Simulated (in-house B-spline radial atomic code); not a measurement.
# Fl²⁺: excited configurations

Aim: the energies of several excited configurations of Fl²⁺ above a reference configuration, each from its own self-consistent run.

Program: in-house B-spline radial atomic code version 1. Level of theory: scalar-relativistic (spin-free one-electron X2C) PBE0, spin-polarised, spherical density, exact exchange averaged over the configuration, Fermi nucleus, basis-set limit. These are calculated values, not measurements, unless marked.

**1. The atom as given**

```
element       : flerovium (Z = 114)
charge        : +2
electrons     : 112
configuration : [Rn] 5f14 6d10 7s2
Hamiltonian   : scalar-relativistic (X2C)
nucleus       : Fermi, rms radius 6.104 fm
```

The outer shells:

[Rn] 5f14 6d10 7s2
```
[Rn] core
5f [↑↓][↑↓][↑↓][↑↓][↑↓][↑↓][↑↓]
6d [↑↓][↑↓][↑↓][↑↓][↑↓]
7s [↑↓]
```

Where spins are not typed, each open shell is filled with up spins first.

The configuration is taken from the isoelectronic series, and need not be the lowest at this charge.

**2. Reference run**

Settings of the run:

```ini
Z = 114
electrons = 112.0
configuration = [Rn] 5f14 6d10 7s2
hamiltonian = x2c
method = pbe0
spin_polarised = True
nucleus = fermi
rms_radius = 6.103572572549927
mass_number = 290
atomic_mass = 290.191875
speed_of_light = 137.035999084
exact_exchange = averaged over the configuration
```

Run with:

```sh
python run_scf.py task.json out
```

The settings of every run stand in task.json; they run in order.

From the run's result record (rounded, not every field):

```text
{
  "status": "converged",
  "scf [iteration, energy, orbital gradient]": [
    [1, -49352.2332509, 3.51],
    [2, -49360.7934145, 0.361],
    [3, -49361.6324115, 0.141],
    [4, -49361.7087606, 0.0557],
    [5, -49361.7152924, 0.0125],
    [6, -49361.7164315, 0.00198],
    [7, -49361.7164877, 0.000151],
    [8, -49361.7164883, 6.74e-05],
    [9, -49361.7164884, 2.95e-06],
    [10, -49361.7164884, 1.31e-07]
  ],
  "energy [hartree]": {"total": -49361.7164884, "kinetic": 71921.3514322, "nuclear": -138073.618364, "coulomb": 17535.2423737, "exact_exchange": -182.18454433, "xc": -562.507386229},
  "orbitals [hartree, bohr; up spins, the down spins are equal]": [
    ["name", "occ", "eps", "<r>", "<r^2>", "<1/r>", "r_max"],
    ["1s up", 1.0, -7380.2018, 0.0084022, 0.00010863, 247.74, 0.0038525],
    ["2s up", 1.0, -1516.9581, 0.038489, 0.0018364, 62.458, 0.032777],
    ["2p up", 3.0, -1146.1959, 0.039294, 0.0019237, 33.827, 0.029747],
    ["3s up", 1.0, -409.96775, 0.10323, 0.01239, 20.663, 0.09632],
    ["3p up", 3.0, -310.93319, 0.11247, 0.014832, 13.287, 0.1042],
    ["3d up", 5.0, -244.70926, 0.10579, 0.01308, 11.328, 0.087355],
    ["4s up", 1.0, -119.18851, 0.22186, 0.055831, 8.4323, 0.21411],
    ["4p up", 3.0, -86.934461, 0.24825, 0.070223, 5.9892, 0.23877],
    ["4d up", 5.0, -62.090207, 0.25929, 0.077351, 5.1586, 0.24402],
    ["5s up", 1.0, -32.152044, 0.43852, 0.21533, 3.7738, 0.42619],
    ["5p up", 3.0, -21.298244, 0.50453, 0.28584, 2.8287, 0.48581],
    ["4f up", 7.0, -40.677595, 0.24601, 0.069678, 4.7522, 0.20515],
    ["5d up", 5.0, -12.252422, 0.57286, 0.37157, 2.3589, 0.53825],
    ["6s up", 1.0, -6.7041801, 0.88877, 0.88017, 1.6522, 0.83954],
    ["6p up", 3.0, -3.6562033, 1.0987, 1.3507, 1.2163, 1.0092],
    ["5f up", 7.0, -4.3408025, 0.67382, 0.52605, 1.9223, 0.58956],
    ["6d up", 5.0, -1.2720636, 1.5238, 2.6509, 0.84839, 1.2952],
    ["7s up", 1.0, -1.1584905, 2.0976, 4.9185, 0.62797, 1.8741]
  ],
  "sum_r [bohr^k]": {"-1": 1323.967, "1": 57.10814, "2": 61.97792}
}
```

Wall time 0.98 s (1 thread, shared host).

**3. [Xe] 4f14 5d10 5f14 6s2 6p5 6d10 7s2 8d1**

The settings differ from step 2 so:

```diff
@@ -2,3 +2,3 @@
 electrons = 112.0
-configuration = [Rn] 5f14 6d10 7s2
+configuration = [Xe] 4f14 5d10 5f14 6s2 6p5 6d10 7s2 8d1
 hamiltonian = x2c
```

From the record:

```text
{
  "status": "converged",
  "iterations": 12,
  "energy [hartree]": {"total": -49358.1321956, "kinetic": 71916.7813779, "nuclear": -138011.694221, "coulomb": 17480.6077006, "exact_exchange": -181.83978404, "xc": -561.987268586},
  "orbitals [hartree, bohr; first row names the columns]": [
    ["name", "occ", "eps", "<r>"],
    ["1s up", 1.0, -7380.7469, 0.0084022],
    ["1s down", 1.0, -7380.7419, 0.0084022],
    ["2s up", 1.0, -1517.4808, 0.038489],
    ["2s down", 1.0, -1517.4777, 0.038489],
    ["2p up", 3.0, -1146.7191, 0.039294],
    ["2p down", 3.0, -1146.7143, 0.039294],
    ["3s up", 1.0, -410.48044, 0.10323],
    ["3s down", 1.0, -410.47681, 0.10323],
    ["3p up", 3.0, -311.44566, 0.11247],
    ["3p down", 3.0, -311.44158, 0.11247],
    ["3d up", 5.0, -245.22087, 0.10578],
    ["3d down", 5.0, -245.218, 0.10578],
    ["4s up", 1.0, -119.69949, 0.22186],
    ["4s down", 1.0, -119.69345, 0.22186],
    ["4p up", 3.0, -87.444851, 0.24825],
    ["4p down", 3.0, -87.43877, 0.24825],
    ["4d up", 5.0, -62.600205, 0.25929],
    ["4d down", 5.0, -62.595411, 0.25928],
    ["5s up", 1.0, -32.660246, 0.43848],
    ["5s down", 1.0, -32.647452, 0.43853],
    ["5p up", 3.0, -21.804419, 0.50446],
    ["5p down", 3.0, -21.792875, 0.50458],
    ["4f up", 7.0, -41.186946, 0.24601],
    ["4f down", 7.0, -41.183142, 0.246],
    ["5d up", 5.0, -12.756567, 0.57266],
    ["5d down", 5.0, -12.74568, 0.57229],
    ["5f up", 7.0, -4.839237, 0.67236],
    ["5f down", 7.0, -4.8233312, 0.67127],
    ["6s up", 1.0, -7.1931281, 0.88613],
    ["6s down", 1.0, -7.1264402, 0.88485],
    ["6p up", 3.0, -4.1164419, 1.0887],
    ["6p down", 2.0, -4.0686577, 1.0902],
    ["6d up", 5.0, -1.6616481, 1.4648],
    ["6d down", 5.0, -1.6268639, 1.4764],
    ["7s up", 1.0, -1.4566099, 2.0025],
    ["7s down", 1.0, -1.4468381, 2.0084],
    ["8d up", 1.0, -0.22829055, 8.2073]
  ],
  "sum_r [bohr^k]": {"-1": 1323.427, "1": 63.41486, "2": 132.5828},
  "energy_minus_base [hartree]": 3.58429286
}
```

Wall time 1 s (1 thread, shared host).

energy_minus_base is the energy less that of the reference run.

**4. [Rn] 5f13 6d10 7s2 7d1**

The settings differ from step 3 so:

```diff
@@ -2,3 +2,3 @@
 electrons = 112.0
-configuration = [Xe] 4f14 5d10 5f14 6s2 6p5 6d10 7s2 8d1
+configuration = [Rn] 5f13 6d10 7s2 7d1
 hamiltonian = x2c
```

From the record:

```text
{
  "status": "converged",
  "iterations": 10,
  "energy [hartree]": {"total": -49357.5843738, "kinetic": 71919.6528551, "nuclear": -138002.393339, "coulomb": 17468.5927973, "exact_exchange": -181.726469978, "xc": -561.71021718},
  "orbitals [hartree, bohr; first row names the columns]": [
    ["name", "occ", "eps", "<r>"],
    ["1s up", 1.0, -7380.8381, 0.0084022],
    ["1s down", 1.0, -7380.8381, 0.0084022],
    ["2s up", 1.0, -1517.6214, 0.038489],
    ["2s down", 1.0, -1517.6206, 0.038489],
    ["2p up", 3.0, -1146.8601, 0.039295],
    ["2p down", 3.0, -1146.8591, 0.039295],
    ["3s up", 1.0, -410.67251, 0.10323],
    ["3s down", 1.0, -410.65929, 0.10323],
    ["3p up", 3.0, -311.639, 0.11247],
    ["3p down", 3.0, -311.62345, 0.11247],
    ["3d up", 5.0, -245.41414, 0.10579],
    ["3d down", 5.0, -245.3991, 0.10578],
    ["4s up", 1.0, -119.87704, 0.22184],
    ["4s down", 1.0, -119.86827, 0.22185],
    ["4p up", 3.0, -87.617175, 0.24823],
    ["4p down", 3.0, -87.610108, 0.24822],
    ["4d up", 5.0, -62.77186, 0.25926],
    ["4d down", 5.0, -62.763482, 0.25924],
    ["5s up", 1.0, -32.816493, 0.43821],
    ["5s down", 1.0, -32.779569, 0.43807],
    ["5p up", 3.0, -21.943802, 0.50371],
    ["5p down", 3.0, -21.896875, 0.50358],
    ["4f up", 7.0, -41.367231, 0.24594],
    ["4f down", 7.0, -41.351512, 0.24601],
    ["5d up", 5.0, -12.871262, 0.57077],
    ["5d down", 5.0, -12.815098, 0.57077],
    ["6s up", 1.0, -7.1833568, 0.88094],
    ["6s down", 1.0, -7.1553003, 0.8819],
    ["6p up", 3.0, -4.0602982, 1.0812],
    ["6p down", 3.0, -4.0428904, 1.083],
    ["5f up", 7.0, -4.9170397, 0.66613],
    ["5f down", 6.0, -4.8774295, 0.66669],
    ["6d up", 5.0, -1.5732983, 1.4567],
    ["6d down", 5.0, -1.5647264, 1.4586],
    ["7s up", 1.0, -1.3649962, 2.0089],
    ["7s down", 1.0, -1.3578958, 2.004],
    ["7d up", 1.0, -0.37683385, 4.4557]
  ],
  "sum_r [bohr^k]": {"-1": 1323.346, "1": 59.80713, "2": 79.81613},
  "energy_minus_base [hartree]": 4.13211463
}
```

Wall time 0.87 s (1 thread, shared host).

**5. Configuration [Rn] 5f13 6d10 7s2 8d1**

The settings differ from step 4 so:

```diff
@@ -2,3 +2,3 @@
 electrons = 112.0
-configuration = [Rn] 5f13 6d10 7s2 7d1
+configuration = [Rn] 5f13 6d10 7s2 8d1
 hamiltonian = x2c
```

From the record:

```text
{
  "status": "converged",
  "iterations": 10,
  "energy [hartree]": {"total": -49357.4065098, "kinetic": 71919.5173961, "nuclear": -137991.057348, "coulomb": 17457.5242709, "exact_exchange": -181.724431334, "xc": -561.666397393},
  "orbitals [hartree, bohr; first row names the columns]": [
    ["name", "occ", "eps", "<r>"],
    ["1s up", 1.0, -7380.9379, 0.0084022],
    ["1s down", 1.0, -7380.9379, 0.0084022],
    ["2s up", 1.0, -1517.7213, 0.038489],
    ["2s down", 1.0, -1517.7206, 0.038489],
    ["2p up", 3.0, -1146.9601, 0.039295],
    ["2p down", 3.0, -1146.9591, 0.039295],
    ["3s up", 1.0, -410.77234, 0.10323],
    ["3s down", 1.0, -410.75915, 0.10323],
    ["3p up", 3.0, -311.73881, 0.11247],
    ["3p down", 3.0, -311.72329, 0.11247],
    ["3d up", 5.0, -245.51395, 0.10579],
    ["3d down", 5.0, -245.49898, 0.10578],
    ["4s up", 1.0, -119.97673, 0.22184],
    ["4s down", 1.0, -119.96804, 0.22185],
    ["4p up", 3.0, -87.716838, 0.24823],
    ["4p down", 3.0, -87.709842, 0.24822],
    ["4d up", 5.0, -62.871497, 0.25926],
    ["4d down", 5.0, -62.863217, 0.25924],
    ["5s up", 1.0, -32.915943, 0.43821],
    ["5s down", 1.0, -32.879208, 0.43807],
    ["5p up", 3.0, -22.043196, 0.50371],
    ["5p down", 3.0, -21.996446, 0.50358],
    ["4f up", 7.0, -41.466889, 0.24594],
    ["4f down", 7.0, -41.45124, 0.24601],
    ["5d up", 5.0, -12.970599, 0.57076],
    ["5d down", 5.0, -12.914616, 0.57076],
    ["6s up", 1.0, -7.2821641, 0.88089],
    ["6s down", 1.0, -7.2546502, 0.88187],
    ["6p up", 3.0, -4.1585314, 1.0811],
    ["6p down", 3.0, -4.1419491, 1.0829],
    ["5f up", 7.0, -5.016266, 0.6661],
    ["5f down", 6.0, -4.9768649, 0.66668],
    ["6d up", 5.0, -1.6703142, 1.4545],
    ["6d down", 5.0, -1.662897, 1.4573],
    ["7s up", 1.0, -1.4581194, 1.9972],
    ["7s down", 1.0, -1.4539082, 1.9972],
    ["8d up", 1.0, -0.22856755, 8.1892]
  ],
  "sum_r [bohr^k]": {"-1": 1323.247, "1": 63.50377, "2": 132.2653},
  "energy_minus_base [hartree]": 4.30997864
}
```

It took 0.88 s on 1 thread, shared host.

**6. Configuration [Rn] 5f14 6d10 7s1 8p1**

The settings differ from step 5 so:

```diff
@@ -2,3 +2,3 @@
 electrons = 112.0
-configuration = [Rn] 5f13 6d10 7s2 8d1
+configuration = [Rn] 5f14 6d10 7s1 8p1
 hamiltonian = x2c
```

From the record:

```text
{
  "status": "converged",
  "iterations": 10,
  "energy [hartree]": {"total": -49360.8076675, "kinetic": 71918.9825047, "nuclear": -138043.781418, "coulomb": 17508.3942778, "exact_exchange": -182.107294833, "xc": -562.295736687},
  "orbitals [hartree, bohr; first row names the columns]": [
    ["name", "occ", "eps", "<r>"],
    ["1s up", 1.0, -7380.4522, 0.0084022],
    ["1s down", 1.0, -7380.4489, 0.0084022],
    ["2s up", 1.0, -1517.2013, 0.038489],
    ["2s down", 1.0, -1517.1997, 0.038489],
    ["2p up", 3.0, -1146.4385, 0.039294],
    ["2p down", 3.0, -1146.4378, 0.039294],
    ["3s up", 1.0, -410.21022, 0.10323],
    ["3s down", 1.0, -410.20872, 0.10323],
    ["3p up", 3.0, -311.17554, 0.11247],
    ["3p down", 3.0, -311.17475, 0.11247],
    ["3d up", 5.0, -244.95129, 0.10579],
    ["3d down", 5.0, -244.95077, 0.10579],
    ["4s up", 1.0, -119.43128, 0.22186],
    ["4s down", 1.0, -119.42936, 0.22186],
    ["4p up", 3.0, -87.177163, 0.24825],
    ["4p down", 3.0, -87.175948, 0.24825],
    ["4d up", 5.0, -62.332827, 0.25929],
    ["4d down", 5.0, -62.331811, 0.25929],
    ["5s up", 1.0, -32.394948, 0.43851],
    ["5s down", 1.0, -32.391849, 0.43853],
    ["5p up", 3.0, -21.540904, 0.50452],
    ["5p down", 3.0, -21.538855, 0.50449],
    ["4f up", 7.0, -40.920137, 0.24601],
    ["4f down", 7.0, -40.919266, 0.24601],
    ["5d up", 5.0, -12.494811, 0.57284],
    ["5d down", 5.0, -12.492577, 0.57281],
    ["6s up", 1.0, -6.9466259, 0.88875],
    ["6s down", 1.0, -6.9390906, 0.88915],
    ["6p up", 3.0, -3.898914, 1.0983],
    ["6p down", 3.0, -3.8909057, 1.0952],
    ["5f up", 7.0, -4.5827763, 0.6738],
    ["5f down", 7.0, -4.5804334, 0.6737],
    ["6d up", 5.0, -1.5070466, 1.505],
    ["6d down", 5.0, -1.4852296, 1.4958],
    ["7s up", 1.0, -1.3684842, 2.04],
    ["8p up", 1.0, -0.33981923, 5.9365]
  ],
  "sum_r [bohr^k]": {"-1": 1323.698, "1": 60.6428, "2": 94.69713},
  "energy_minus_base [hartree]": 0.908820947
}
```

It took 0.81 s on 1 thread, shared host.

**7. Run with [Rn] 5f14 6d9 7s2 8f1**

The settings differ from step 6 so:

```diff
@@ -2,3 +2,3 @@
 electrons = 112.0
-configuration = [Rn] 5f14 6d10 7s1 8p1
+configuration = [Rn] 5f14 6d9 7s2 8f1
 hamiltonian = x2c
```

From the record:

```text
{
  "status": "converged",
  "iterations": 11,
  "energy [hartree]": {"total": -49360.4350987, "kinetic": 71920.6185902, "nuclear": -138024.221294, "coulomb": 17487.2576676, "exact_exchange": -181.977326644, "xc": -562.112735964},
  "orbitals [hartree, bohr; first row names the columns]": [
    ["name", "occ", "eps", "<r>"],
    ["1s up", 1.0, -7380.6393, 0.0084022],
    ["1s down", 1.0, -7380.6393, 0.0084022],
    ["2s up", 1.0, -1517.4001, 0.038489],
    ["2s down", 1.0, -1517.3978, 0.038489],
    ["2p up", 3.0, -1146.6379, 0.039294],
    ["2p down", 3.0, -1146.6356, 0.039294],
    ["3s up", 1.0, -410.4069, 0.10323],
    ["3s down", 1.0, -410.40594, 0.10323],
    ["3p up", 3.0, -311.37211, 0.11247],
    ["3p down", 3.0, -311.37111, 0.11247],
    ["3d up", 5.0, -245.14897, 0.10578],
    ["3d down", 5.0, -245.14703, 0.10578],
    ["4s up", 1.0, -119.62669, 0.22186],
    ["4s down", 1.0, -119.62447, 0.22186],
    ["4p up", 3.0, -87.372166, 0.24825],
    ["4p down", 3.0, -87.370265, 0.24825],
    ["4d up", 5.0, -62.528054, 0.25929],
    ["4d down", 5.0, -62.525485, 0.25929],
    ["5s up", 1.0, -32.589437, 0.4385],
    ["5s down", 1.0, -32.584154, 0.43851],
    ["5p up", 3.0, -21.734642, 0.5045],
    ["5p down", 3.0, -21.729769, 0.50453],
    ["4f up", 7.0, -41.115154, 0.24601],
    ["4f down", 7.0, -41.113297, 0.24601],
    ["5d up", 5.0, -12.688172, 0.57282],
    ["5d down", 5.0, -12.683179, 0.5729],
    ["6s up", 1.0, -7.1397535, 0.88819],
    ["6s down", 1.0, -7.1225277, 0.88689],
    ["6p up", 3.0, -4.0849536, 1.0945],
    ["6p down", 3.0, -4.0519488, 1.0926],
    ["5f up", 7.0, -4.7754998, 0.67355],
    ["5f down", 7.0, -4.7692842, 0.67284],
    ["6d up", 5.0, -1.6653862, 1.4823],
    ["6d down", 4.0, -1.6369187, 1.4851],
    ["7s up", 1.0, -1.4877995, 2.0137],
    ["7s down", 1.0, -1.4652737, 2.0241],
    ["8f up", 1.0, -0.13473793, 13.315]
  ],
  "sum_r [bohr^k]": {"-1": 1323.535, "1": 68.33747, "2": 258.6466},
  "energy_minus_base [hartree]": 1.28138971
}
```

Wall time 0.93 s (1 thread, shared host).

**8. Configuration [Rn] 5f13 6d10 7s2 8f1**

The settings differ from step 7 so:

```diff
@@ -2,3 +2,3 @@
 electrons = 112.0
-configuration = [Rn] 5f14 6d9 7s2 8f1
+configuration = [Rn] 5f13 6d10 7s2 8f1
 hamiltonian = x2c
```

From the record:

```text
{
  "status": "converged",
  "iterations": 11,
  "energy [hartree]": {"total": -49357.300673, "kinetic": 71919.4167204, "nuclear": -137985.962432, "coulomb": 17452.6175603, "exact_exchange": -181.72431765, "xc": -561.648204215},
  "orbitals [hartree, bohr; first row names the columns]": [
    ["name", "occ", "eps", "<r>"],
    ["1s up", 1.0, -7380.9827, 0.0084022],
    ["1s down", 1.0, -7380.9827, 0.0084022],
    ["2s up", 1.0, -1517.766, 0.038489],
    ["2s down", 1.0, -1517.7654, 0.038489],
    ["2p up", 3.0, -1147.0048, 0.039295],
    ["2p down", 3.0, -1147.0039, 0.039295],
    ["3s up", 1.0, -410.81672, 0.10323],
    ["3s down", 1.0, -410.80353, 0.10323],
    ["3p up", 3.0, -311.78317, 0.11247],
    ["3p down", 3.0, -311.76765, 0.11247],
    ["3d up", 5.0, -245.55832, 0.10579],
    ["3d down", 5.0, -245.54338, 0.10578],
    ["4s up", 1.0, -120.02095, 0.22184],
    ["4s down", 1.0, -120.01232, 0.22185],
    ["4p up", 3.0, -87.761054, 0.24823],
    ["4p down", 3.0, -87.754109, 0.24822],
    ["4d up", 5.0, -62.915693, 0.25926],
    ["4d down", 5.0, -62.907482, 0.25924],
    ["5s up", 1.0, -32.960004, 0.43821],
    ["5s down", 1.0, -32.923358, 0.43807],
    ["5p up", 3.0, -22.08724, 0.50371],
    ["5p down", 3.0, -22.04056, 0.50358],
    ["4f up", 7.0, -41.511103, 0.24594],
    ["4f down", 7.0, -41.495474, 0.24601],
    ["5d up", 5.0, -13.014602, 0.57076],
    ["5d down", 5.0, -12.9587, 0.57076],
    ["6s up", 1.0, -7.32559, 0.88085],
    ["6s down", 1.0, -7.2985002, 0.88184],
    ["6p up", 3.0, -4.2016277, 1.0811],
    ["6p down", 3.0, -4.1854274, 1.0828],
    ["5f up", 7.0, -5.060181, 0.66607],
    ["5f down", 6.0, -5.0208724, 0.66666],
    ["6d up", 5.0, -1.7135315, 1.4544],
    ["6d down", 5.0, -1.7058968, 1.4572],
    ["7s up", 1.0, -1.5008639, 1.9949],
    ["7s down", 1.0, -1.4967508, 1.9969],
    ["8f up", 1.0, -0.13488186, 13.262]
  ],
  "sum_r [bohr^k]": {"-1": 1323.202, "1": 68.57201, "2": 257.9071},
  "energy_minus_base [hartree]": 4.41581539
}
```

It took 0.91 s on 1 thread, shared host.

**9. The excitation energies**

| net move | configuration | 2|M_S|+1 | energy above the reference (eV) | largest <r> (bohr) |
| --- | --- | --- | --- | --- |
| 7s → 8p | [Rn] 5f14 6d10 7s1 8p1 | 3 | 24.730 | 5.94 |
| 6d → 8f | [Rn] 5f14 6d9 7s2 8f1 | 3 | 34.868 | 13.3 |
| 6p → 8d | [Xe] 4f14 5d10 5f14 6s2 6p5 6d10 7s2 8d1 | 3 | 97.534 | 8.21 |
| 5f → 7d | [Rn] 5f13 6d10 7s2 7d1 | 3 | 112.44 | 4.46 |
| 5f → 8d | [Rn] 5f13 6d10 7s2 8d1 | 3 | 117.28 | 8.19 |
| 5f → 8f | [Rn] 5f13 6d10 7s2 8f1 | 3 | 120.16 | 13.3 |

**Reading.** At the bottom stands 7s → 8p (24.730 eV), at the top 5f → 8f (120.16 eV). 4 of them lie more than 60 % above minus the reference's highest level (31.524 eV), in the range where a state can decay by emitting an electron. The reference has 2|M_S|+1 = 1; 6 of the configurations differ from it in spin. These are spherical averages at the typed spins, not spectroscopic levels.
